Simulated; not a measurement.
# HfH2: a trial structure relaxed, part 3 of 3

Where does this trial cell of HfH2 go when cell and atoms are let free?

DFT PBE, scalar-relativistic, plane waves, PAW. The steps go on from the part before.

## 5. Relaxation on the finer mesh

The end of the coarse run is made exact in the group found at a tolerance of 0.06 Å and reduced to its primitive cell.

Contents of input.yaml:

```yaml
crystal:
  lattice:
    - [4.1541756138, 0.0, 0.0]
    - [0.0, 4.1541756138, 0.0]
    - [0.0, 0.0, 3.1836909306]
  atoms:
    - { symbol: Hf, position: [0.5, 0.5, 0.0] }
    - { symbol: Hf, position: [0.0, 0.0, 0.5] }
    - { symbol: H, position: [0.1893821345, 0.5, 0.5] }
    - { symbol: H, position: [0.8106178655, 0.5, 0.5] }
    - { symbol: H, position: [0.5, 0.1893821345, 0.5] }
    - { symbol: H, position: [0.5, 0.8106178655, 0.5] }
basis:
  ecutwfc: 420
kpoints:
  mp_grid: { grid: [10, 10, 12] }
hamiltonian:
  xc: pbe
scf:
  occupations: { method: gaussian, width: 0.1 }
output:
  forces: true
  stress: true
  eigenvalues: true
  write_density: true
  write_potential: true
  elf: true
  volumetric_format: npy
relax:
  adjacent_minimum: "off"
  f_tol: 0.01
  max_steps: 80
  cell: { stress_tol: 0.05 }
```

Started as:

```sh
> dft run input.yaml --threads 1 --pin off --max-ram 2560MiB --backend cpu --events-out ev --progress --plain --runs-dir out
```

The log of the run:

```text
Warning: RAYON_NUM_THREADS=1 ignored (pool sized by the plan → 1); use --threads N
Engine: dft, x86_64-unknown-linux-gnu
Pseudopotentials: kind: paw
Pseudopotential: Hf, paw, valence charge 26, recommended cutoff 420 eV (normal), Hf.paw
Pseudopotential: H, paw, valence charge 1, recommended cutoff 420 eV (normal), H.paw
Functional definition: PBE
  parameter kappa = 0.804
  parameter beta = 0.06672455060314922
  exchange = pbe_x(kappa = kappa, mu = beta*pi^2/3)
  correlation = pbe_c(beta = beta)
Crystal: 6 atoms, lattice volume = 54.942 Å³
Basis set: ecut = 420 eV, 1091 PW (Γ), exchange–correlation on 60×60×48 points (8 copies of the dense FFT grid, shifted against one another)
Bands: 34, of which v1, the nominal top of the filled ones, is band 28 counted from 1 (27 counted from 0)
Symmetry: 16 space group operations
Space group: P4/mmm (ITA 123), of the structure as read, at distance tolerance 3.8e-5 Å
k-points: 147 of 1200
Non-local potential: Hf, projectors of the file, l = 0: 3, l = 1: 2, l = 2: 2, l = 3: 3
Non-local potential: H, projectors of the file, l = 0: 2, l = 1: 1
PAW form: soft (Blöchl's): semilocal exchange-correlation on the pseudo side does not see the compensation charge
PAW one-centre angular grid: Hf, 590 points (default); XC on 64 Gauss nodes
PAW one-centre angular grid: H, 110 points (default); XC on 64 Gauss nodes
Initial density: superposition of atomic densities (neutral atoms: chi_scale 0, normalization atom), corrected by the library's trained network
Initial wavefunctions: pseudopotential atomic-orbital guess
Functional: x = pbe(κ = 0.804, μ = 0.2195149727645171), c = pbe(β = 0.06672455060314922)
SCF iter   1: F=—  HF=-31506.388542 eV  |F-HF|=—  |Δ(HF+E_count)|=         —  Δρ=1.09e-2  dr2=1.20e-1  ethr=1.77e-3  ⟨swp⟩=4.2  Hψ=15784  notcnv=0
preconditioner: auto → Kerker (q_TF=auto, 2.737 Å⁻¹)  [metal: Δε(μ)=0.010 eV  Ē_g=17.378 eV  σ=0.100 eV  W_gap=0.06  n_scr=18 (ndim 8)  ℏωp=36.1 eV  f_vac=0.000  D(μ)=3.28/eV (n_scr^D=30)]
SCF iter   2: F=—  HF=-31506.369434 eV  |F-HF|=—  |Δ(HF+E_count)|=   1.91e-2  Δρ=5.41e-3  dr2=2.22e-2  ethr=2.15e-4  ⟨swp⟩=1.0  Hψ=6176  notcnv=0  defer=2
SCF iter   3: F=—  HF=-31506.365695 eV  |F-HF|=—  |Δ(HF+E_count)|=   3.74e-3  Δρ=1.69e-3  dr2=1.91e-3  ethr=3.96e-5  ⟨swp⟩=2.0  Hψ=7715  notcnv=0  defer=2
SCF iter   4: F=—  HF=-31506.364321 eV  |F-HF|=—  |Δ(HF+E_count)|=   1.37e-3  Δρ=1.01e-3  dr2=6.17e-4  ethr=3.41e-6  ⟨swp⟩=2.0  Hψ=8921  notcnv=0  defer=2
SCF iter   5: F=—  HF=-31506.364265 eV  |F-HF|=—  |Δ(HF+E_count)|=   5.65e-5  Δρ=1.71e-4  dr2=1.61e-5  ethr=1.10e-6  ⟨swp⟩=2.0  Hψ=8914  notcnv=0  defer=2
SCF iter   6: F=—  HF=-31506.364270 eV  |F-HF|=—  |Δ(HF+E_count)|=   5.29e-6  Δρ=8.10e-5  dr2=3.81e-6  ethr=2.88e-8  ⟨swp⟩=2.1  Hψ=8961  notcnv=0  defer=13
SCF iter   7: F=—  HF=-31506.364267 eV  |F-HF|=—  |Δ(HF+E_count)|=   3.73e-6  Δρ=5.05e-5  dr2=1.34e-6  ethr=6.80e-9  ⟨swp⟩=2.2  Hψ=8822  notcnv=0  defer=13
SCF iter   8: F=-31506.364266 eV  HF=-31506.364266 eV  |F-HF|=1.82e-11  |Δ(HF+E_count)|=   4.85e-7  Δρ=1.08e-5  dr2=6.77e-8  ethr=1.79e-10  ⟨swp⟩=10.9  Hψ=37478  notcnv=0
SCF 1 converged in 8 iterations: F = -31506.364266 eV  dr2 = 6.77e-8
relax step   1: F+E_penalty+E_count = -31506.36426602 eV  Δ(F+E_penalty+E_count) = +0.000e0 eV  max|allowed force component| = 9.298e-4 eV/Å  Δτ_max = 0.0000 Å  P = -0.373 GPa  Ω = 54.942 Å³  (8 SCF iters, dr2 threshold 1.00e-7 eV, accepted)
Crystal: 6 atoms, lattice volume = 54.302 Å³
Basis set: ecut = 420 eV, 1075 PW (Γ), exchange–correlation on 60×60×48 points (8 copies of the dense FFT grid, shifted against one another)
Initial density: handed on by an earlier stage of this run
Initial wavefunctions: those handed on with the density
iter 1 solved again at ethr=7.30e-7 eV; its pass at ethr=3.10e-3 eV (dr2=4.09e-4 eV) is discarded
SCF iter   1: F=—  HF=-31506.363776 eV  |F-HF|=—  |Δ(HF+E_count)|=         —  Δρ=1.10e-3  dr2=5.32e-4  ethr=7.30e-7  ⟨swp⟩=2.1  Hψ=22844  notcnv=0
preconditioner: auto → Kerker (q_TF=auto, 2.742 Å⁻¹)  [metal: Δε(μ)=0.010 eV  Ē_g=17.416 eV  σ=0.100 eV  W_gap=0.05  n_scr=18 (ndim 8)  ℏωp=36.3 eV  f_vac=0.000  D(μ)=3.16/eV (n_scr^D=30)]
SCF iter   2: F=—  HF=-31506.363662 eV  |F-HF|=—  |Δ(HF+E_count)|=   1.14e-4  Δρ=5.16e-4  dr2=1.19e-4  ethr=7.30e-7  ⟨swp⟩=3.0  Hψ=9559  notcnv=0
SCF iter   3: F=—  HF=-31506.363631 eV  |F-HF|=—  |Δ(HF+E_count)|=   3.07e-5  Δρ=1.65e-4  dr2=1.29e-5  ethr=2.12e-7  ⟨swp⟩=2.0  Hψ=7786  notcnv=0
SCF iter   4: F=—  HF=-31506.363623 eV  |F-HF|=—  |Δ(HF+E_count)|=   7.91e-6  Δρ=7.87e-5  dr2=2.21e-6  ethr=2.30e-8  ⟨swp⟩=2.0  Hψ=9120  notcnv=0
SCF iter   5: F=-31506.363624 eV  HF=-31506.363624 eV  |F-HF|=5.63e-8  |Δ(HF+E_count)|=   7.94e-7  Δρ=1.26e-5  dr2=8.61e-8  ethr=7.73e-10  ⟨swp⟩=9.9  Hψ=44223  notcnv=0
SCF 2 converged in 5 iterations: F = -31506.363624 eV  dr2 = 8.61e-8
relax step   2: F+E_penalty+E_count = -31506.36362384 eV  Δ(F+E_penalty+E_count) = +6.422e-4 eV  max|allowed force component| = 2.796e-2 eV/Å  Δτ_max = 0.0047 Å  P = +1.005 GPa  Ω = 54.302 Å³  energy of the carried Pulay correction = +7.765e-4 eV  (5 SCF iters, dr2 threshold 4.33e-7 eV, rejected (line search))
Crystal: 6 atoms, lattice volume = 54.752 Å³
iter 1 solved again at ethr=5.44e-7 eV; its pass at ethr=3.10e-3 eV (dr2=3.04e-4 eV) is discarded
SCF iter   1: F=—  HF=-31506.364841 eV  |F-HF|=—  |Δ(HF+E_count)|=         —  Δρ=8.91e-4  dr2=3.66e-4  ethr=5.44e-7  ⟨swp⟩=2.0  Hψ=22392  notcnv=0
preconditioner: auto → Kerker (q_TF=auto, 2.739 Å⁻¹)  [metal: Δε(μ)=0.018 eV  Ē_g=17.430 eV  σ=0.100 eV  W_gap=0.10  n_scr=18 (ndim 8)  ℏωp=36.2 eV  f_vac=0.000  D(μ)=3.15/eV (n_scr^D=30)]
SCF iter   2: F=—  HF=-31506.364768 eV  |F-HF|=—  |Δ(HF+E_count)|=   7.24e-5  Δρ=4.28e-4  dr2=8.67e-5  ethr=5.44e-7  ⟨swp⟩=3.0  Hψ=9477  notcnv=0
SCF iter   3: F=—  HF=-31506.364749 eV  |F-HF|=—  |Δ(HF+E_count)|=   1.93e-5  Δρ=1.25e-4  dr2=7.53e-6  ethr=1.55e-7  ⟨swp⟩=2.0  Hψ=7790  notcnv=0
SCF iter   4: F=—  HF=-31506.364741 eV  |F-HF|=—  |Δ(HF+E_count)|=   7.73e-6  Δρ=6.91e-5  dr2=1.93e-6  ethr=1.34e-8  ⟨swp⟩=2.0  Hψ=9118  notcnv=0
SCF iter   5: F=—  HF=-31506.364742 eV  |F-HF|=—  |Δ(HF+E_count)|=   3.48e-7  Δρ=1.07e-5  dr2=8.23e-8  ethr=3.44e-9  ⟨swp⟩=2.1  Hψ=8846  notcnv=0
SCF iter   6: F=—  HF=-31506.364742 eV  |F-HF|=—  |Δ(HF+E_count)|=   6.77e-8  Δρ=6.81e-6  dr2=3.26e-8  ethr=1.47e-10  ⟨swp⟩=2.0  Hψ=9164  notcnv=0
SCF iter   7: F=—  HF=-31506.364742 eV  |F-HF|=—  |Δ(HF+E_count)|=   2.27e-8  Δρ=4.17e-6  dr2=1.09e-8  ethr=5.82e-11  ⟨swp⟩=2.0  Hψ=8969  notcnv=0
SCF iter   8: F=—  HF=-31506.364742 eV  |F-HF|=—  |Δ(HF+E_count)|=   3.69e-9  Δρ=1.05e-6  dr2=6.70e-10  ethr=1.94e-11  ⟨swp⟩=2.0  Hψ=7961  notcnv=0
SCF iter   9: F=-31506.364742 eV  HF=-31506.364742 eV  |F-HF|=1.82e-11  |Δ(HF+E_count)|=  3.64e-11  Δρ=2.92e-7  dr2=5.37e-11  ethr=1.00e-12  ⟨swp⟩=4.6  Hψ=27413  notcnv=0
SCF 3 converged in 9 iterations: F = -31506.364742 eV  dr2 = 5.37e-11
relax step   3: F+E_penalty+E_count = -31506.36474172 eV  Δ(F+E_penalty+E_count) = -4.757e-4 eV  max|allowed force component| = 2.393e-3 eV/Å  Δτ_max = 0.0004 Å  P = +0.015 GPa  Ω = 54.752 Å³  energy of the carried Pulay correction = +2.146e-4 eV  (9 SCF iters, accepted)
Crystal: 6 atoms, lattice volume = 54.748 Å³
iter 1 solved again at ethr=3.74e-9 eV; its pass at ethr=3.10e-3 eV (dr2=2.09e-6 eV) is discarded
SCF iter   1: F=—  HF=-31506.364755 eV  |F-HF|=—  |Δ(HF+E_count)|=         —  Δρ=4.15e-5  dr2=2.23e-6  ethr=3.74e-9  ⟨swp⟩=2.0  Hψ=22050  notcnv=0
preconditioner: auto → Kerker (q_TF=auto, 2.739 Å⁻¹)  [metal: Δε(μ)=0.019 eV  Ē_g=17.420 eV  σ=0.100 eV  W_gap=0.11  n_scr=18 (ndim 8)  ℏωp=36.2 eV  f_vac=0.000  D(μ)=3.16/eV (n_scr^D=30)]
SCF iter   2: F=—  HF=-31506.364748 eV  |F-HF|=—  |Δ(HF+E_count)|=   6.64e-6  Δρ=2.28e-5  dr2=5.87e-7  ethr=3.74e-9  ⟨swp⟩=1.6  Hψ=5122  notcnv=0
SCF iter   3: F=—  HF=-31506.364748 eV  |F-HF|=—  |Δ(HF+E_count)|=   1.13e-7  Δρ=8.51e-6  dr2=7.57e-8  ethr=1.05e-9  ⟨swp⟩=2.0  Hψ=7750  notcnv=0
SCF iter   4: F=—  HF=-31506.364748 eV  |F-HF|=—  |Δ(HF+E_count)|=   4.98e-8  Δρ=5.05e-6  dr2=2.21e-8  ethr=1.35e-10  ⟨swp⟩=2.0  Hψ=8933  notcnv=0
SCF iter   5: F=-31506.364748 eV  HF=-31506.364748 eV  |F-HF|=1.04e-9  |Δ(HF+E_count)|=   5.58e-9  Δρ=1.21e-6  dr2=1.01e-9  ethr=1.97e-11  ⟨swp⟩=7.2  Hψ=29577  notcnv=0
the search or the solves at the SCF's close seem to have found levels that the self-consistency loop had missed (the run counts 1). By its estimate they hold under 1e-12 electrons; where the run keeps them, the occupations were computed again with them
SCF 4 converged in 5 iterations: F = -31506.364748 eV  dr2 = 1.01e-9
relax step   4: F+E_penalty+E_count = -31506.36474773 eV  Δ(F+E_penalty+E_count) = -6.005e-6 eV  max|allowed force component| = 2.011e-3 eV/Å  Δτ_max = 0.0000 Å  P = +0.016 GPa  Ω = 54.748 Å³  energy of the carried Pulay correction = +2.164e-4 eV  (5 SCF iters, dr2 threshold 1.10e-8 eV, accepted)
Initial wavefunctions: pseudopotential atomic-orbital guess (no wavefunctions were taken with the density)
iter 1 solved again at ethr=2.24e-8 eV; its pass at ethr=3.10e-3 eV (dr2=1.26e-5 eV) is discarded
SCF iter   1: F=—  HF=-31506.364538 eV  |F-HF|=—  |Δ(HF+E_count)|=         —  Δρ=1.15e-5  dr2=9.68e-9  ethr=2.24e-8  ⟨swp⟩=3.5  Hψ=31383  notcnv=0
SCF iter   2: F=—  HF=-31506.364532 eV  |F-HF|=—  |Δ(HF+E_count)|=   6.41e-6  Δρ=6.49e-6  dr2=4.60e-9  ethr=1.73e-11  ⟨swp⟩=3.6  Hψ=11668  notcnv=1
SCF iter   3: F=—  HF=-31506.364532 eV  |F-HF|=—  |Δ(HF+E_count)|=   5.99e-9  Δρ=3.87e-6  dr2=1.40e-9  ethr=8.22e-12  ⟨swp⟩=2.0  Hψ=7939  notcnv=0
SCF iter   4: F=—  HF=-31506.364532 eV  |F-HF|=—  |Δ(HF+E_count)|=   3.72e-9  Δρ=1.10e-6  dr2=1.44e-10  ethr=2.50e-12  ⟨swp⟩=2.1  Hψ=6060  notcnv=0
SCF iter   5: F=-31506.364532 eV  HF=-31506.364532 eV  |F-HF|=0.00e0  |Δ(HF+E_count)|=  3.06e-10  Δρ=2.09e-7  dr2=1.63e-11  ethr=1.00e-12  ⟨swp⟩=7.1  Hψ=26691  notcnv=0
SCF 5 converged in 5 iterations: F = -31506.364532 eV  dr2 = 1.63e-11
relax step   5: F+E_penalty+E_count = -31506.36453208 eV  Δ(F+E_penalty+E_count) = +2.156e-4 eV  max|allowed force component| = 1.970e-3 eV/Å  Δτ_max = 0.0000 Å  P = +0.015 GPa  Ω = 54.748 Å³  stress off target by 4.75e-2 GPa  SCF on the basis re-selected at this cell (its energy is not comparable with the rows above)  (5 SCF iters)
basis re-selected at this cell: Δ(F+E_penalty+E_count) = +2.156e-4 eV, ΔP = -0.002 GPa vs the last step (what re-selecting the basis moved, of the pressure what is left beyond the Pulay correction that the steps carried, after the strain that the cell walked since its last selection, with what the two solves' SCF thresholds leave and, on support functions, any second-order correction that the steps lacked; it is no measure of the basis error at this ecutwfc). This SCF's stress stands 4.75e-2 GPa from its target on what of the cell is left free (relax.cell.stress_tol is 5.00e-2 GPa) and its largest allowed force component is 1.97e-3 eV/Å (relax.f_tol is 1.00e-2 eV/Å): within both
SCF converged after 5 iterations
Free energy (F): -31506.364532 eV
Harris-Foulkes:  -31506.364532 eV  (|F-HF|=0.00e0)
Internal energy: -31506.348728 eV  (E = F + TS)
E sigma→0 (E₀):  -31506.356630 eV
Entropy (-TS):   -0.015805 eV (-2.634 meV/atom)
Fermi energy:    17.086718 eV
--- Per-component energies (eV) ---
  E_band       = -50.877391
  E_kinetic    = 901.935097
  E_local      = -10916.788245  (includes V_loc(G=0)·N_el)
  E_nonlocal   = -2483.590715
  E_hartree    = 5090.158337
  E_xc         = -636.710309
  E_vxc        = -580.145142  (∫ρ·V_xc dr)
  E_paw        = -13855.377342  (= ΣΔE_a)
  E_vpaw       = 2847.399462  (= ΣTr[D̂ρ^β])
  E_aug_tail   = -0.004714  (compensation charges beyond the density's cutoff)
  E_ewald      = -9605.970834
  E_smearing   = -0.015805  (= −TS)
  E_closure    = 0.000000  (closes the sum)
  Σ components = -31506.364532   (vs F -31506.364532, Δ=0.00e0)
--- Forces (eV/Å), atoms counted from 1 ---
  atom   1  Hf     0.00000000     0.00000000     0.00000000
  atom   2  Hf    -0.00000000     0.00000000     0.00000000
  atom   3  H     -0.00197004     0.00000000    -0.00000000
  atom   4  H      0.00197004    -0.00000000     0.00000000
  atom   5  H      0.00000000    -0.00197004    -0.00000000
  atom   6  H     -0.00000000     0.00197004     0.00000000
  max |Σ_I F_I| component: 8.67e-19 eV/Å
--- Stress (GPa, compression-positive) ---
       -0.001818      -0.000000      -0.000000
       -0.000000      -0.001818      -0.000000
       -0.000000      -0.000000       0.047450
  P = ⅓ Tr σ = 0.0146 GPa (0.146 kbar)
--- Band table (eV; the first three rows and the last of 147) ---
  k-point 0: bands = ["-45.2422", "-44.8351", "-14.0460", "-14.0460", "-13.5758", "-13.4277", "-13.4277", "-13.4140", "4.7308", "4.7308", "4.8067", "4.8120", "4.8120", "4.8136", "4.8473", "5.1447", "5.1447", "5.1939", "5.1968", "5.2215", "5.2585", "5.2585", "5.6968", "10.4071", "13.7663", "15.1372", "15.1372", "16.1933", "17.6819", "19.0427", "19.0427", "21.0698", "22.0255", "22.0255"]
  k-point 1: bands = ["-45.2409", "-44.8336", "-14.0399", "-14.0399", "-13.6051", "-13.4479", "-13.4268", "-13.4268", "4.7308", "4.7308", "4.8061", "4.8131", "4.8138", "4.8138", "4.8442", "5.1478", "5.1478", "5.1909", "5.1929", "5.2205", "5.2586", "5.2586", "5.8303", "10.4824", "13.9159", "14.8577", "14.8577", "16.2734", "17.8644", "19.0085", "19.0085", "20.8380", "22.0875", "22.0875"]
  k-point 2: bands = ["-45.2375", "-44.8298", "-14.0234", "-14.0234", "-13.6861", "-13.5380", "-13.4246", "-13.4246", "4.7307", "4.7307", "4.8043", "4.8116", "4.8187", "4.8187", "4.8361", "5.1565", "5.1565", "5.1828", "5.1833", "5.2176", "5.2586", "5.2586", "6.2064", "10.7002", "14.2309", "14.2309", "14.2923", "16.5109", "18.3931", "18.6921", "18.6921", "20.1694", "22.0663", "22.1964"]
  k-point 146: bands = ["-45.2223", "-44.8133", "-14.0195", "-13.9911", "-13.9911", "-13.8614", "-13.4397", "-13.4397", "4.7350", "4.7350", "4.8028", "4.8041", "4.8096", "4.8316", "4.8316", "5.1524", "5.1735", "5.1932", "5.1932", "5.2042", "5.2602", "5.2602", "9.7626", "9.7626", "11.2291", "15.6300", "15.6300", "17.0141", "18.0865", "19.3792", "19.6540", "20.3958", "20.5915", "22.3997"]
--- Relaxed structure (4 steps of the walk, 3 accepted, 1 SCFs on fresh bases) ---
  F+E_penalty+E_count = -31506.36453208 eV   max|allowed force component| = 1.970e-3 eV/Å   (the final SCF, on the basis selected at the relaxed cell)
  cell:  # Å, volume = 54.7478 Å³
    - [4.145858898183631, -3.94602417507512e-34, 1.8940916040360576e-33]
    - [-5.524433845105169e-34, 4.145858898183631, 1.282457856899414e-34]
    - [1.2903113123550774e-33, 9.82854319957969e-35, 3.185205183690959]
  atoms:
    - { symbol: Hf, position: [0.5, 0.5, 4.529144846157581e-37] }
    - { symbol: Hf, position: [-2.718655560092434e-22, 1.9030588920646306e-21, 0.5] }
    - { symbol: H, position: [0.18949454988292114, 0.5, 0.5] }
    - { symbol: H, position: [0.810505450117079, 0.5, 0.5] }
    - { symbol: H, position: [0.5, 0.18949454988292114, 0.5] }
    - { symbol: H, position: [0.5, 0.810505450117079, 0.5] }
```

Wall time 81 s (1 thread of Intel Xeon Platinum 8259CL at 2.50GHz (Skylake/Cascade Lake), shared host); peak memory 0.56 GiB.

Step by step:

```
step  energy from step 1 (eV/cell)  largest force component (eV/Å)  pressure (GPa)  volume (Å³)
   1                        0.0000                          0.0009           -0.37        54.94
   2                        0.0006                          0.0280            1.00        54.30
   3                       -0.0005                          0.0024            0.02        54.75
   4                       -0.0005                          0.0020            0.02        54.75
   5                       -0.0003                          0.0020            0.01        54.75
```

Step 1 is the start. Step 5 repeats the geometry before it on a plane-wave basis chosen anew for that cell, so its energy need not be comparable with the rows above. Step 2 was tried and not accepted.

|  | before | after | change |
| --- | --- | --- | --- |
| a (Å) | 4.154 | 4.146 | -0.2 % |
| b (Å) | 4.154 | 4.146 | -0.2 % |
| c (Å) | 3.184 | 3.185 | 0.0 % |
| volume (Å³/atom) | 9.16 | 9.12 | -0.4 % |
| shortest distance (Å) | 1.573 | 1.571 | -0.1 % |
| space group (0.01 Å) | P4/mmm | P4/mmm | same |

Forces and stress were held to the start's 16 operations: a distortion of lower symmetry was not tested.

Density in a lattice plane of the grid's cell (edges 4.15 and 4.15 Å, at 0.500 of the third edge), which holds Hf and H.

Ten even steps from '0' (0.20 e/Å³) to '9' (35.47 e/Å³):
```
874210000000000000001247
442100000000000000000124
111000000000000000000011
000000000000000000000000
000000000000000000000000
000000000000000000000000
000000000000000000000000
000000000000000000000000
000000000000000000000000
000000000000000000000000
000000000000000000000000
000000000000000000000000
000000000000000000000000
000000000000000000000000
000000000000000000000000
000000000000000000000000
111000000000000000000011
442100000000000000000124
874210000000000000001247
985310000000000000001358
```
Columns run along the first of these edges and rows up along the second, over one cell in 24 and 20 even steps from the bottom left corner. Atoms in the plane (fractional): Hf at (1.00, 0.00), H at (0.19, 0.50), H at (0.81, 0.50), H at (0.50, 0.19), H at (0.50, 0.81).

ELF in the same plane.

Ten even steps from '0' (0.07) to '9' (1.00):
```
788763000245554200036788
888752002689998620025788
776521014899999841012567
443200125899999852100234
100001235799999753210000
000123344678887644332100
013566654455655445666531
236899875332323357899863
247999986421112468999974
258999997421012479999985
247999986421112468999974
236899875332323357899863
013566654455655445666531
000123344678887644332100
100001235799999753210000
443200125899999852100234
776521014899999841012567
888752002689998620025788
788763000245554200036788
778863100122222100136887
```
Columns run along the first of these edges and rows up along the second, over one cell in 24 and 20 even steps from the bottom left corner. Atoms in the plane (fractional): Hf at (1.00, 0.00), H at (0.19, 0.50), H at (0.81, 0.50), H at (0.50, 0.19), H at (0.50, 0.81).

Both are smooth fields of the valence electrons: close to the nuclei they are not physical.

Maxima of ELF outside the ion cores: 1.00 at H; 0.65 between the atoms, 1.8 Å from Hf.

## 6. Variant: dr2_threshold 1.0e-09

input.yaml, as its differences from that of step 5:

```diff
@@ -20,10 +20,7 @@
   occupations: { method: gaussian, width: 0.1 }
+  convergence: { dr2_threshold: 1.0e-09 }
 output:
   forces: true
+  eigenvalues: true
   stress: true
-  eigenvalues: true
-  write_density: true
-  write_potential: true
-  elf: true
-  volumetric_format: npy
 relax:
```

Started as:

```sh
> dft run input.yaml --threads 1 --pin off --max-ram 2560MiB --backend cpu --events-out ev --progress --plain --runs-dir out
```

The log of the run, shortened:

```text
Warning: relax.cell: scf.convergence.dr2_threshold = 1e-9 eV is looser than the 6e-10 eV advised for a relaxation that steers and ends on the stress (1e-10 eV for each atom of the cell: 6). What an SCF threshold leaves in a stress goes as its square root, and in the free energy as the [...]
Warning: RAYON_NUM_THREADS=1 ignored (pool sized by the plan → 1); use --threads N
[...]
[... 3 set-up lines as earlier in the session ...]
[...]
  cell:  # Å, volume = 54.7478 Å³
    - [4.145863969675426, -4.340626592582632e-34, -6.313638680120193e-34]
    - [-4.340626592582632e-34, 4.145863969675426, -7.365911793473557e-34]
    - [-6.451556561775387e-34, -5.645111991553463e-34, 3.1851965871470758]
  atoms:
    - { symbol: Hf, position: [0.5, 0.5, 3.505164272243948e-36] }
    - { symbol: Hf, position: [-2.1749244480738387e-21, 5.795162877772247e-36, 0.5000000000000001] }
    - { symbol: H, position: [0.1894946059737598, 0.5, 0.5000000000000001] }
    - { symbol: H, position: [0.8105053940262401, 0.5, 0.5000000000000001] }
    - { symbol: H, position: [0.5, 0.1894946059737598, 0.5000000000000001] }
    - { symbol: H, position: [0.5, 0.8105053940262401, 0.5000000000000001] }
```

Wall time 90 s (1 thread of Intel Xeon Platinum 8259CL at 2.50GHz (Skylake/Cascade Lake), shared host); peak memory 0.54 GiB.

| run | ending | energy change | pressure (GPa) | gap (eV) | force (eV/Å) | cycles | time |
| --- | --- | --- | --- | --- | --- | --- | --- |
| step 5 | converged | 0 | 0.0 | 0.00 | 0.00 | - | 81 s |
| variant | converged | 0.0 meV/atom | 0.0 | 0.00 | 0.00 | - | 90 s |

Same state: the changed convergence setting leaves the energy within 0.5 meV/atom.

## 7. Summary of results

The summary covers parts 1 to 3. Changes of volume or cell count from the first structure of part 1.

| quantity | value |
| --- | --- |
| symmetry at the end (tolerance 0.05 Å) | space group P4/mmm (No. 123) |
| conventional cell | a = 4.146 Å, b = 4.146 Å, c = 3.185 Å, α = 90.00°, β = 90.00°, γ = 90.00° |
| volume | 9.12 Å³/atom |
| energy over the elements (uncorrected; H, N, O, F and Cl as molecules) | -0.02 eV/atom |
| gap on the mesh | none (metal) |

What this shows: The symmetry goes from space group P4mm (No. 99) to space group P4/mmm (No. 123), and the volume per atom shrinks by 35.9 % from the first guess. The formation energy of this structure is too near zero to say whether it is bound against the elements. No finished test with a distortion of lower symmetry is shown, so the end may be a saddle point. The runs treat Hf without spin-orbit coupling.
